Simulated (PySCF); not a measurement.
# SrI at other levels of theory, part 2 of 3

PySCF 2.14.0; each run moves one setting of the base script, with the edits that it forces. Earlier steps stand in the parts before.

### Step 4. Geometry optimisation

Variant 2 changes step after the SCF: none → optimize.

Input file input.py:

```python
from pyscf import gto, scf
from pyscf.geomopt.geometric_solver import optimize

mol = gto.M(
    atom='Sr 0 0 0; I 0 0 2.809',
    basis='crenbl',
    ecp={'Sr': 'crenbl', 'I': 'crenbl'},
    charge=0,
    spin=1,
    symmetry=True,
    verbose=4,
)
mf = scf.UHF(mol)
mf.kernel()
mol_eq = optimize(mf, maxsteps=30)
print('optimised geometry (angstrom)')
print(mol_eq.tostring('raw'))
print('orbital energies (hartree):', [e[max(0, n-3):n+3].round(4) for e, n in zip(mf.mo_energy, mol.nelec)])
```

Started as:

```
OMP_NUM_THREADS=1 python input.py
```

Standard output:

```text
[lines on the frontier levels of each cycle are left out]
PySCF version 2.14.0

[INPUT] verbose = 4
[INPUT] num. atoms = 2
[INPUT] num. electrons = 27
[INPUT] charge = 0
[INPUT] spin (= nelec alpha-beta = 2S) = 1
[INPUT] symmetry True subgroup None
[INPUT] Mole.unit = angstrom
[INPUT] Symbol           X                Y                Z      unit          X                Y                Z       unit  Magmom
[INPUT]  1 Sr     0.000000000000   0.000000000000   0.000000000000 AA    0.000000000000   0.000000000000   0.000000000000 Bohr   0.0
[INPUT]  2 I      0.000000000000   0.000000000000   2.809000000000 AA    0.000000000000   0.000000000000   5.308240683903 Bohr   0.0

nuclear repulsion = 32.0256767021716
point group symmetry = Coov
symmetry origin: [0.         0.         3.09161271]
symmetry axis x: [1. 0. 0.]
symmetry axis y: [0. 1. 0.]
symmetry axis z: [0. 0. 1.]
num. orbitals of irrep A1 = 20
num. orbitals of irrep E1x = 12
num. orbitals of irrep E1y = 12
num. orbitals of irrep E2x = 4
num. orbitals of irrep E2y = 4
number of shells = 20
number of NR pGTOs = 52
number of NR cGTOs = 52
basis = crenbl
ecp = {'Sr': 'crenbl', 'I': 'crenbl'}

******** <class 'pyscf.scf.uhf_symm.SymAdaptedUHF'> ********
method = SymAdaptedUHF
initial guess = minao
damping factor = 0
level_shift factor = 0
DIIS = <class 'pyscf.scf.diis.CDIIS'>
diis_start_cycle = 1
diis_space = 8
diis_damp = 0
SCF conv_tol = 1e-09
SCF conv_tol_grad = None
SCF max_cycles = 50
direct_scf = True
direct_scf_tol = 1e-13
number electrons alpha = 14  beta = 13
Freeze 0 electrons in irreps []
    27 free electrons in irreps A1 E1x E1y E2x E2y
Set gradient conv threshold to 3.16228e-05
init E= -122.710424207753

cycle= 1 E= -139.287011697296  delta_E= -16.6  |g|= 1.32  |ddm|= 15.3
cycle= 2 E= -139.719018368358  delta_E= -0.432  |g|= 0.521  |ddm|= 10.6
cycle= 3 E= -139.797706592246  delta_E= -0.0787  |g|= 0.0309  |ddm|=  2.5
cycle= 4 E= -139.800720307579  delta_E= -0.00301  |g|= 0.0129  |ddm|= 0.318
cycle= 5 E= -139.801759259676  delta_E= -0.00104  |g|= 0.00342  |ddm|= 0.225
cycle= 6 E= -139.801812709265  delta_E= -5.34e-05  |g|= 0.000949  |ddm|= 0.052
cycle= 7 E= -139.801815969102  delta_E= -3.26e-06  |g|= 0.00024  |ddm|= 0.0132
cycle= 8 E= -139.801816147634  delta_E= -1.79e-07  |g|= 5.72e-05  |ddm|= 0.00388
cycle= 9 E= -139.801816155819  delta_E= -8.19e-09  |g|= 1.33e-05  |ddm|= 0.000851
cycle= 10 E= -139.80181615633  delta_E= -5.11e-10  |g|= 2.76e-06  |ddm|= 0.000269
Extra cycle  E= -139.801816156346  delta_E= -1.65e-11  |g|= 1.28e-06  |ddm|= 4.33e-05
converged SCF energy = -139.801816156346  <S^2> = 0.75098676  2S+1 = 2.0009865
Create scanner for <class 'pyscf.grad.uhf.Gradients'>
Create scanner for <class 'pyscf.scf.uhf_symm.SymAdaptedUHF'>
input.py

Current date and time:

#|     Arguments passed to driver run_optimizer():      |#
logIni                    <dir>
maxiter                   30
----------------------------------------------------------
Custom engine selected.
Bonds will be generated from interatomic distances less than 1.20 times sum of covalent radii
6 internal coordinates being used (instead of 6 Cartesians)
Internal coordinate system (atoms numbered from 1):
Distance 1-2
Translation-X 1-2
Translation-Y 1-2
Translation-Z 1-2
Rotation-A 1-2
Rotation-B 1-2
Rotation-C 1-2
> ===== Optimization Info: ====
> Job type: Energy minimization
> Maximum number of optimization cycles: 30
> Initial / maximum trust radius (Angstrom): 0.100 / 0.300
> Convergence Criteria:
> Will converge when all 5 criteria are reached:
>  |Delta-E| < 1.00e-06
>  RMS-Grad  < 3.00e-04
>  Max-Grad  < 4.50e-04
>  RMS-Disp  < 1.20e-03
>  Max-Disp  < 1.80e-03
> === End Optimization Info ===

Geometry optimization cycle 1
Cartesian coordinates (Angstrom)
 Atom        New coordinates             dX        dY        dZ
  Sr   0.000000   0.000000   0.000000    0.000000  0.000000  0.000000
   I   0.000000   0.000000   2.809000    0.000000  0.000000  0.000000

WARN: Mole.unit (angstrom) is changed to Bohr

New geometry
   1 Sr     0.000000000000   0.000000000000   0.000000000000 AA    0.000000000000   0.000000000000   0.000000000000 Bohr
   2 I      0.000000000000   0.000000000000   2.809000000000 AA    0.000000000000   0.000000000000   5.308240683903 Bohr

******** <class 'pyscf.scf.hf.SymAdaptedUHF_Scanner'> ********
method = SymAdaptedUHF_Scanner
initial guess = minao
damping factor = 0
level_shift factor = 0
DIIS = <class 'pyscf.scf.diis.CDIIS'>
diis_start_cycle = 1
diis_space = 8
diis_damp = 0
SCF conv_tol = 1e-09
SCF conv_tol_grad = None
SCF max_cycles = 50
direct_scf = True
direct_scf_tol = 1e-13
number electrons alpha = 14  beta = 13
Freeze 0 electrons in irreps []
    27 free electrons in irreps A1 E1x E1y E2x E2y
Set gradient conv threshold to 3.16228e-05
init E= -139.801816156346
cycle= 1 E= -139.80181615635  delta_E= -3.81e-12  |g|= 6.24e-07  |ddm|= 1.98e-05
Extra cycle  E= -139.801816156351  delta_E= -7.39e-13  |g|= 3.1e-07  |ddm|= 9.69e-06
converged SCF energy = -139.801816156351  <S^2> = 0.75098674  2S+1 = 2.0009865

******** <class 'pyscf.grad.rhf.Gradients_Scanner'> for <class 'pyscf.scf.hf.SymAdaptedUHF_Scanner'> ********
unit = Eh/Bohr
--------------- SymAdaptedUHF_Scanner gradients ---------------
         x                y                z
0 Sr     0.0000000000     0.0000000000     0.0694286248
1 I     0.0000000000     0.0000000000    -0.0694286248
----------------------------------------------
cycle 1: E = -139.801816156  dE = -139.802  norm(grad) = 0.0981869
Step    0 : Gradient = 6.943e-02/6.943e-02 (rms/max) Energy = -139.8018161564
Hessian Eigenvalues: 5.00000e-02 5.00000e-02 5.00000e-02 ... 5.00000e-02 5.00000e-02 5.09703e-02

Geometry optimization cycle 2
Cartesian coordinates (Angstrom)
 Atom        New coordinates             dX        dY        dZ
  Sr   0.000000   0.000000  -0.100000    0.000000  0.000000 -0.100000
   I   0.000000   0.000000   2.909000    0.000000  0.000000  0.100000
New geometry
   1 Sr     0.000000000000   0.000000000000  -0.100000000004 AA    0.000000000000   0.000000000000  -0.188972612463 Bohr
   2 I      0.000000000000   0.000000000000   2.909000000003 AA    0.000000000000   0.000000000000   5.497213296365 Bohr

******** <class 'pyscf.scf.hf.SymAdaptedUHF_Scanner'> ********
method = SymAdaptedUHF_Scanner
initial guess = minao
damping factor = 0
level_shift factor = 0
DIIS = <class 'pyscf.scf.diis.CDIIS'>
diis_start_cycle = 1
diis_space = 8
diis_damp = 0
SCF conv_tol = 1e-09
SCF conv_tol_grad = None
SCF max_cycles = 50
direct_scf = True
direct_scf_tol = 1e-13
number electrons alpha = 14  beta = 13
Freeze 0 electrons in irreps []
    27 free electrons in irreps A1 E1x E1y E2x E2y
Set gradient conv threshold to 3.16228e-05
init E= -139.842283657627
cycle= 1 E= -139.819045568119  delta_E= 0.0232  |g|= 0.0163  |ddm|= 0.281
cycle= 2 E= -139.819226937285  delta_E= -0.000181  |g|= 0.00509  |ddm|= 0.151
cycle= 3 E= -139.819245878359  delta_E= -1.89e-05  |g|= 0.00144  |ddm|= 0.0178
cycle= 4 E= -139.819250309569  delta_E= -4.43e-06  |g|= 0.000384  |ddm|= 0.0152
cycle= 5 E= -139.819250764325  delta_E= -4.55e-07  |g|= 7.76e-05  |ddm|= 0.00478
cycle= 6 E= -139.819250783852  delta_E= -1.95e-08  |g|= 2.85e-05  |ddm|= 0.000748
cycle= 7 E= -139.819250786577  delta_E= -2.73e-09  |g|= 1.21e-05  |ddm|= 0.000279
cycle= 8 E= -139.819250787078  delta_E= -5.01e-10  |g|= 3.2e-06  |ddm|= 0.000143
Extra cycle  E= -139.819250787096  delta_E= -1.75e-11  |g|= 1.74e-06  |ddm|= 2.94e-05
converged SCF energy = -139.819250787096  <S^2> = 0.75096463  2S+1 = 2.0009644

******** <class 'pyscf.grad.rhf.Gradients_Scanner'> for <class 'pyscf.scf.hf.SymAdaptedUHF_Scanner'> ********
unit = Eh/Bohr
--------------- SymAdaptedUHF_Scanner gradients ---------------
         x                y                z
0 Sr     0.0000000000     0.0000000000     0.0268282142
1 I     0.0000000000     0.0000000000    -0.0268282142
----------------------------------------------
cycle 2: E = -139.819250787  dE = -0.0174346  norm(grad) = 0.0379408
Step    1 : Displace = 1.000e-01/1.000e-01 (rms/max) Trust = 1.000e-01 (=) Grad = 2.683e-02/2.683e-02 (rms/max) E (change) = -139.8192507871 (-1.743e-02) Quality = 0.771
Hessian Eigenvalues: 5.00000e-02 5.00000e-02 5.00000e-02 ... 5.00000e-02 5.00000e-02 1.12716e-01

Geometry optimization cycle 3
Cartesian coordinates (Angstrom)
 Atom        New coordinates             dX        dY        dZ
  Sr   0.000000   0.000000  -0.162976    0.000000  0.000000 -0.062976
   I   0.000000   0.000000   2.971976    0.000000  0.000000  0.062976
New geometry
   1 Sr     0.000000000000   0.000000000000  -0.162976421638 AA    0.000000000000   0.000000000000  -0.307980801658 Bohr
   2 I      0.000000000000   0.000000000000   2.971976421631 AA    0.000000000000   0.000000000000   5.616221485548 Bohr

******** <class 'pyscf.scf.hf.SymAdaptedUHF_Scanner'> ********
method = SymAdaptedUHF_Scanner
initial guess = minao
damping factor = 0
level_shift factor = 0
DIIS = <class 'pyscf.scf.diis.CDIIS'>
diis_start_cycle = 1
diis_space = 8
diis_damp = 0
SCF conv_tol = 1e-09
SCF conv_tol_grad = None
SCF max_cycles = 50
direct_scf = True
direct_scf_tol = 1e-13
number electrons alpha = 14  beta = 13
Freeze 0 electrons in irreps []
    27 free electrons in irreps A1 E1x E1y E2x E2y
Set gradient conv threshold to 3.16228e-05
init E= -139.828633033273
cycle= 1 E= -139.823484505511  delta_E= 0.00515  |g|= 0.00585  |ddm|= 0.121
cycle= 2 E= -139.823518925601  delta_E= -3.44e-05  |g|= 0.00174  |ddm|= 0.0524
cycle= 3 E= -139.823523235743  delta_E= -4.31e-06  |g|= 0.000652  |ddm|= 0.00816
cycle= 4 E= -139.823524207261  delta_E= -9.72e-07  |g|= 0.000155  |ddm|= 0.00755
cycle= 5 E= -139.823524284673  delta_E= -7.74e-08  |g|= 3.73e-05  |ddm|= 0.00173
cycle= 6 E= -139.82352428991  delta_E= -5.24e-09  |g|= 1.5e-05  |ddm|= 0.000348
cycle= 7 E= -139.823524290727  delta_E= -8.17e-10  |g|= 6.27e-06  |ddm|= 0.000141
Extra cycle  E= -139.823524290808  delta_E= -8.12e-11  |g|= 3.62e-06  |ddm|= 4.13e-05
converged SCF energy = -139.823524290808  <S^2> = 0.7509635  2S+1 = 2.0009633

******** <class 'pyscf.grad.rhf.Gradients_Scanner'> for <class 'pyscf.scf.hf.SymAdaptedUHF_Scanner'> ********
unit = Eh/Bohr
--------------- SymAdaptedUHF_Scanner gradients ---------------
         x                y                z
0 Sr     0.0000000000     0.0000000000     0.0100850672
1 I     0.0000000000     0.0000000000    -0.0100850672
----------------------------------------------
cycle 3: E = -139.823524291  dE = -0.0042735  norm(grad) = 0.0142624
Step    2 : Displace = 6.298e-02/6.298e-02 (rms/max) Trust = 1.414e-01 (+) Grad = 1.009e-02/1.009e-02 (rms/max) E (change) = -139.8235242908 (-4.274e-03) Quality = 1.338
Hessian Eigenvalues: 5.00000e-02 5.00000e-02 5.00000e-02 ... 5.00000e-02 5.00000e-02 7.03445e-02

Geometry optimization cycle 4
Cartesian coordinates (Angstrom)
 Atom        New coordinates             dX        dY        dZ
  Sr   0.000000   0.000000  -0.200910    0.000000  0.000000 -0.037933
   I   0.000000   0.000000   3.009910    0.000000  0.000000  0.037933
New geometry
   1 Sr     0.000000000000   0.000000000000  -0.200909639675 AA    0.000000000000   0.000000000000  -0.379664194771 Bohr
   2 I      0.000000000000   0.000000000000   3.009909639664 AA    0.000000000000   0.000000000000   5.687904878654 Bohr

******** <class 'pyscf.scf.hf.SymAdaptedUHF_Scanner'> ********
method = SymAdaptedUHF_Scanner
initial guess = minao
damping factor = 0
level_shift factor = 0
DIIS = <class 'pyscf.scf.diis.CDIIS'>
diis_start_cycle = 1
diis_space = 8
diis_damp = 0
SCF conv_tol = 1e-09
SCF conv_tol_grad = None
SCF max_cycles = 50
direct_scf = True
direct_scf_tol = 1e-13
number electrons alpha = 14  beta = 13
Freeze 0 electrons in irreps []
    27 free electrons in irreps A1 E1x E1y E2x E2y
Set gradient conv threshold to 3.16228e-05
init E= -139.825108917469
cycle= 1 E= -139.824401170454  delta_E= 0.000708  |g|= 0.00264  |ddm|= 0.0596
cycle= 2 E= -139.824410126242  delta_E= -8.96e-06  |g|= 0.000783  |ddm|= 0.02
cycle= 3 E= -139.824411363292  delta_E= -1.24e-06  |g|= 0.000279  |ddm|= 0.00555
cycle= 4 E= -139.824411576224  delta_E= -2.13e-07  |g|= 7.11e-05  |ddm|= 0.00347
cycle= 5 E= -139.824411591088  delta_E= -1.49e-08  |g|= 2.08e-05  |ddm|= 0.000665
cycle= 6 E= -139.824411592608  delta_E= -1.52e-09  |g|= 9.07e-06  |ddm|= 0.000186
cycle= 7 E= -139.824411592924  delta_E= -3.16e-10  |g|= 3.47e-06  |ddm|= 8.95e-05
Extra cycle  E= -139.82441159295  delta_E= -2.59e-11  |g|= 2.06e-06  |ddm|= 2.44e-05
converged SCF energy = -139.82441159295  <S^2> = 0.75096755  2S+1 = 2.0009673

******** <class 'pyscf.grad.rhf.Gradients_Scanner'> for <class 'pyscf.scf.hf.SymAdaptedUHF_Scanner'> ********
unit = Eh/Bohr
--------------- SymAdaptedUHF_Scanner gradients ---------------
         x                y                z
0 Sr     0.0000000000     0.0000000000     0.0025686162
1 I     0.0000000000     0.0000000000    -0.0025686162
----------------------------------------------
cycle 4: E = -139.824411593  dE = -0.000887302  norm(grad) = 0.00363257
Step    3 : Displace = 3.793e-02/3.793e-02 (rms/max) Trust = 2.000e-01 (+) Grad = 2.569e-03/2.569e-03 (rms/max) E (change) = -139.8244115929 (-8.873e-04) Quality = 1.227
Hessian Eigenvalues: 5.00000e-02 5.00000e-02 5.00000e-02 ... 5.00000e-02 5.00000e-02 5.24281e-02

Geometry optimization cycle 5
Cartesian coordinates (Angstrom)
 Atom        New coordinates             dX        dY        dZ
  Sr   0.000000   0.000000  -0.213873    0.000000  0.000000 -0.012963
   I   0.000000   0.000000   3.022873    0.000000  0.000000  0.012963
New geometry
   1 Sr     0.000000000000   0.000000000000  -0.213872656466 AA    0.000000000000   0.000000000000  -0.404160746254 Bohr
   2 I      0.000000000000   0.000000000000   3.022872656458 AA    0.000000000000   0.000000000000   5.712401430142 Bohr

******** <class 'pyscf.scf.hf.SymAdaptedUHF_Scanner'> ********
method = SymAdaptedUHF_Scanner
initial guess = minao
damping factor = 0
level_shift factor = 0
DIIS = <class 'pyscf.scf.diis.CDIIS'>
diis_start_cycle = 1
diis_space = 8
diis_damp = 0
SCF conv_tol = 1e-09
SCF conv_tol_grad = None
SCF max_cycles = 50
direct_scf = True
direct_scf_tol = 1e-13
number electrons alpha = 14  beta = 13
Freeze 0 electrons in irreps []
    27 free electrons in irreps A1 E1x E1y E2x E2y
Set gradient conv threshold to 3.16228e-05
init E= -139.824313710849
cycle= 1 E= -139.824481529848  delta_E= -0.000168  |g|= 0.000827  |ddm|= 0.0187
cycle= 2 E= -139.824482451679  delta_E= -9.22e-07  |g|= 0.00025  |ddm|= 0.00526
cycle= 3 E= -139.824482578958  delta_E= -1.27e-07  |g|= 8.35e-05  |ddm|= 0.00201
cycle= 4 E= -139.824482600512  delta_E= -2.16e-08  |g|= 2.04e-05  |ddm|= 0.00101
cycle= 5 E= -139.824482601966  delta_E= -1.45e-09  |g|= 6.18e-06  |ddm|= 0.000222
cycle= 6 E= -139.8244826021  delta_E= -1.34e-10  |g|= 2.99e-06  |ddm|= 5.22e-05
Extra cycle  E= -139.824482602123  delta_E= -2.31e-11  |g|= 1.84e-06  |ddm|= 1.8e-05
converged SCF energy = -139.824482602123  <S^2> = 0.75096969  2S+1 = 2.0009695

******** <class 'pyscf.grad.rhf.Gradients_Scanner'> for <class 'pyscf.scf.hf.SymAdaptedUHF_Scanner'> ********
unit = Eh/Bohr
--------------- SymAdaptedUHF_Scanner gradients ---------------
         x                y                z
0 Sr     0.0000000000     0.0000000000     0.0003581227
1 I     0.0000000000     0.0000000000    -0.0003581227
----------------------------------------------
cycle 5: E = -139.824482602  dE = -7.10092e-05  norm(grad) = 0.000506462
Step    4 : Displace = 1.296e-02/1.296e-02 (rms/max) Trust = 2.828e-01 (+) Grad = 3.581e-04/3.581e-04 (rms/max) E (change) = -139.8244826021 (-7.101e-05) Quality = 1.129
Hessian Eigenvalues: 4.51185e-02 5.00000e-02 5.00000e-02 ... 5.00000e-02 5.00000e-02 5.00000e-02

Geometry optimization cycle 6
Cartesian coordinates (Angstrom)
 Atom        New coordinates             dX        dY        dZ
  Sr   0.000000   0.000000  -0.215973    0.000000  0.000000 -0.002100
   I   0.000000   0.000000   3.024973    0.000000  0.000000  0.002100
New geometry
   1 Sr     0.000000000000   0.000000000000  -0.215972798379 AA    0.000000000000   0.000000000000  -0.408129439291 Bohr
   2 I      0.000000000000   0.000000000000   3.024972798370 AA    0.000000000000   0.000000000000   5.716370123178 Bohr

******** <class 'pyscf.scf.hf.SymAdaptedUHF_Scanner'> ********
method = SymAdaptedUHF_Scanner
initial guess = minao
damping factor = 0
level_shift factor = 0
DIIS = <class 'pyscf.scf.diis.CDIIS'>
diis_start_cycle = 1
diis_space = 8
diis_damp = 0
SCF conv_tol = 1e-09
SCF conv_tol_grad = None
SCF max_cycles = 50
direct_scf = True
direct_scf_tol = 1e-13
number electrons alpha = 14  beta = 13
Freeze 0 electrons in irreps []
    27 free electrons in irreps A1 E1x E1y E2x E2y
Set gradient conv threshold to 3.16228e-05
init E= -139.824435854774
cycle= 1 E= -139.824484055286  delta_E= -4.82e-05  |g|= 0.000132  |ddm|= 0.00296
cycle= 2 E= -139.824484078783  delta_E= -2.35e-08  |g|= 4.03e-05  |ddm|= 0.000789
cycle= 3 E= -139.824484082002  delta_E= -3.22e-09  |g|= 1.35e-05  |ddm|= 0.000329
cycle= 4 E= -139.824484082572  delta_E= -5.7e-10  |g|= 3.37e-06  |ddm|= 0.000158
Extra cycle  E= -139.824484082607  delta_E= -3.43e-11  |g|= 1.61e-06  |ddm|= 2.5e-05
converged SCF energy = -139.824484082607  <S^2> = 0.75097019  2S+1 = 2.00097

******** <class 'pyscf.grad.rhf.Gradients_Scanner'> for <class 'pyscf.scf.hf.SymAdaptedUHF_Scanner'> ********
unit = Eh/Bohr
--------------- SymAdaptedUHF_Scanner gradients ---------------
         x                y                z
0 Sr     0.0000000000     0.0000000000     0.0000154249
1 I     0.0000000000     0.0000000000    -0.0000154249
----------------------------------------------
cycle 6: E = -139.824484083  dE = -1.48048e-06  norm(grad) = 2.18141e-05
Step    5 : Displace = 2.100e-03/2.100e-03 (rms/max) Trust = 3.000e-01 (+) Grad = 1.542e-05/1.542e-05 (rms/max) E (change) = -139.8244840826 (-1.480e-06) Quality = 1.042
Hessian Eigenvalues: 4.31751e-02 5.00000e-02 5.00000e-02 ... 5.00000e-02 5.00000e-02 5.00000e-02

Geometry optimization cycle 7
Cartesian coordinates (Angstrom)
 Atom        New coordinates             dX        dY        dZ
  Sr   0.000000   0.000000  -0.216067    0.000000  0.000000 -0.000095
   I   0.000000   0.000000   3.025067    0.000000  0.000000  0.000095
New geometry
   1 Sr     0.000000000000   0.000000000000  -0.216067326423 AA    0.000000000000   0.000000000000  -0.408308071406 Bohr
   2 I      0.000000000000   0.000000000000   3.025067326413 AA    0.000000000000   0.000000000000   5.716548755291 Bohr

******** <class 'pyscf.scf.hf.SymAdaptedUHF_Scanner'> ********
method = SymAdaptedUHF_Scanner
initial guess = minao
damping factor = 0
level_shift factor = 0
DIIS = <class 'pyscf.scf.diis.CDIIS'>
diis_start_cycle = 1
diis_space = 8
diis_damp = 0
SCF conv_tol = 1e-09
SCF conv_tol_grad = None
SCF max_cycles = 50
direct_scf = True
direct_scf_tol = 1e-13
number electrons alpha = 14  beta = 13
Freeze 0 electrons in irreps []
    27 free electrons in irreps A1 E1x E1y E2x E2y
Set gradient conv threshold to 3.16228e-05
init E= -139.824481762424
cycle= 1 E= -139.824484085385  delta_E= -2.32e-06  |g|= 6.23e-06  |ddm|= 0.000136
cycle= 2 E= -139.824484085445  delta_E= -6.05e-11  |g|= 2.06e-06  |ddm|= 3.93e-05
Extra cycle  E= -139.824484085455  delta_E= -9.55e-12  |g|= 8.13e-07  |ddm|= 1.65e-05
converged SCF energy = -139.824484085455  <S^2> = 0.75097028  2S+1 = 2.00097

******** <class 'pyscf.grad.rhf.Gradients_Scanner'> for <class 'pyscf.scf.hf.SymAdaptedUHF_Scanner'> ********
unit = Eh/Bohr
--------------- SymAdaptedUHF_Scanner gradients ---------------
         x                y                z
0 Sr     0.0000000000     0.0000000000     0.0000001684
1 I     0.0000000000     0.0000000000    -0.0000001684
----------------------------------------------
cycle 7: E = -139.824484085  dE = -2.84825e-09  norm(grad) = 2.38204e-07
Step    6 : Displace = 9.453e-05/9.453e-05 (rms/max) Trust = 3.000e-01 (=) Grad = 1.684e-07/1.684e-07 (rms/max) E (change) = -139.8244840855 (-2.848e-09) Quality = 1.034
Hessian Eigenvalues: 4.31751e-02 5.00000e-02 5.00000e-02 ... 5.00000e-02 5.00000e-02 5.00000e-02
Converged! =D

    #| If this code has benefited your research, please support us by citing: |#
    #| Wang, L.-P.; Song, C.C. (2016) "Geometry optimization made simple with |#
    #| translation and rotation coordinates", J. Chem, Phys. 144, 214108.     |#
    #|                                     |#
optimised geometry (angstrom)
Sr          0.00000000        0.00000000       -0.21606733
I           0.00000000        0.00000000        3.02506733
orbital energies (hartree): [array([-0.3343, -0.3343, -0.214 ,  0.0086,  0.0086,  0.0452]), array([-0.3518, -0.3342, -0.3342, -0.008 ,  0.0311,  0.0311])]
```

Wall time 7 s (1 thread of Arm Neoverse V1, shared host); peak memory 0.15 GiB.

This run: at the starting geometry E(SCF) = -139.801816 Eh (no change), 10 cycles, ⟨S²⟩ = 0.751, optimised bond 3.241 Å in 7 steps; the optimisation lowers the energy by 0.617 eV.

Relaxation path:

```csv
step,energy from step 1 (hartree)
1,0.000000
2,-0.017435
3,-0.021708
4,-0.022595
5,-0.022666
6,-0.022668
7,-0.022668
```

The bond:

```
  bond  before (Å)  after (Å)  change (Å)
Sr1–I2       2.809      3.241      +0.432
```

(Part 2 of 3 ends here.)
